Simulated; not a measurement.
A first try at a comparison of dispersion corrections of CH5AlOS, SMILES [OH][AlH][CH2]S, using the program through its Python package.

`ch5alos.py`
```python
# -*- coding: utf-8 -*-
"""Size of D3 and D4 in CH5AlOS."""

import warnings

import dft as az

GEOMETRY = """
O    -1.18820    2.05990   -0.14250
Al   -0.11680    0.97510    0.75720
C     0.02940   -0.92010    0.17680
S     0.72660   -0.97230   -1.52770
H    -0.66930    2.48300   -0.88770
H     0.73470    1.53910    1.99470
H     0.81360   -1.43570    0.85760
H    -0.88860   -1.40170    0.25580
H     0.64700   -2.37360   -1.50130
"""


def main():
    warnings.simplefilter("ignore", az.DeckWarning)

    mol = az.Crystal.molecule()
    for line in GEOMETRY.strip().splitlines():
        symbol, *xyz = line.split()
        mol = mol.atom(symbol, [float(v) for v in xyz])

    calculation = mol.basis(gaussian="def2-SVP")
    for name in ["pbe0", "revpbe"]:
        for correction in ("d3bj", "d4"):
            summary = calculation.functional(name, dispersion=correction).run(threads=1, backend="cpu").report
            print(f"{name:8s} {correction:5s} total {summary['free_energy_ev']:.5f} eV, of which dispersion {1000 * summary['dispersion']['energy']['ev']:.2f} meV")


if __name__ == "__main__":
    main()
```

Output of `python ch5alos.py`:
```text
Traceback (most recent call last):
  File "ch5alos.py", line 37, in <module>
    main()
    ~~~~^^
  File "ch5alos.py", line 29, in main
    calculation = mol.basis(gaussian="def2-SVP")
                  ^^^^^^^^^
AttributeError: 'Crystal' object has no attribute 'basis'
```

What is wrong, and how is it mended?

The fault: settings are called on the crystal, without .calculation(). Mended:

```diff
--- before
+++ after
@@ -28,3 +28,3 @@
 
-    calculation = mol.basis(gaussian="def2-SVP")
+    calculation = mol.calculation().basis(gaussian="def2-SVP")
     for name in ["pbe0", "revpbe"]:
```

After the fix:

```console
$ python ch5alos.py
pbe0     d3bj  total -20580.27829 eV, of which dispersion -156.29 meV
pbe0     d4    total -20580.26798 eV, of which dispersion -145.98 meV
revpbe   d3bj  total -20586.56755 eV, of which dispersion -423.89 meV
revpbe   d4    total -20586.63621 eV, of which dispersion -492.55 meV
```

Notes:
- Total energies depend on the basis set; only differences at equal settings carry meaning.
- The geometry is a force-field or estimated start, not a minimum of this method, and the basis set is short of its limit. D4 holds the three-body term, and d3bj doesn't.
- Hardware and time: 8.6 s on 1 thread of Arm Neoverse V2, on a shared host, peak memory 0.22 GiB.
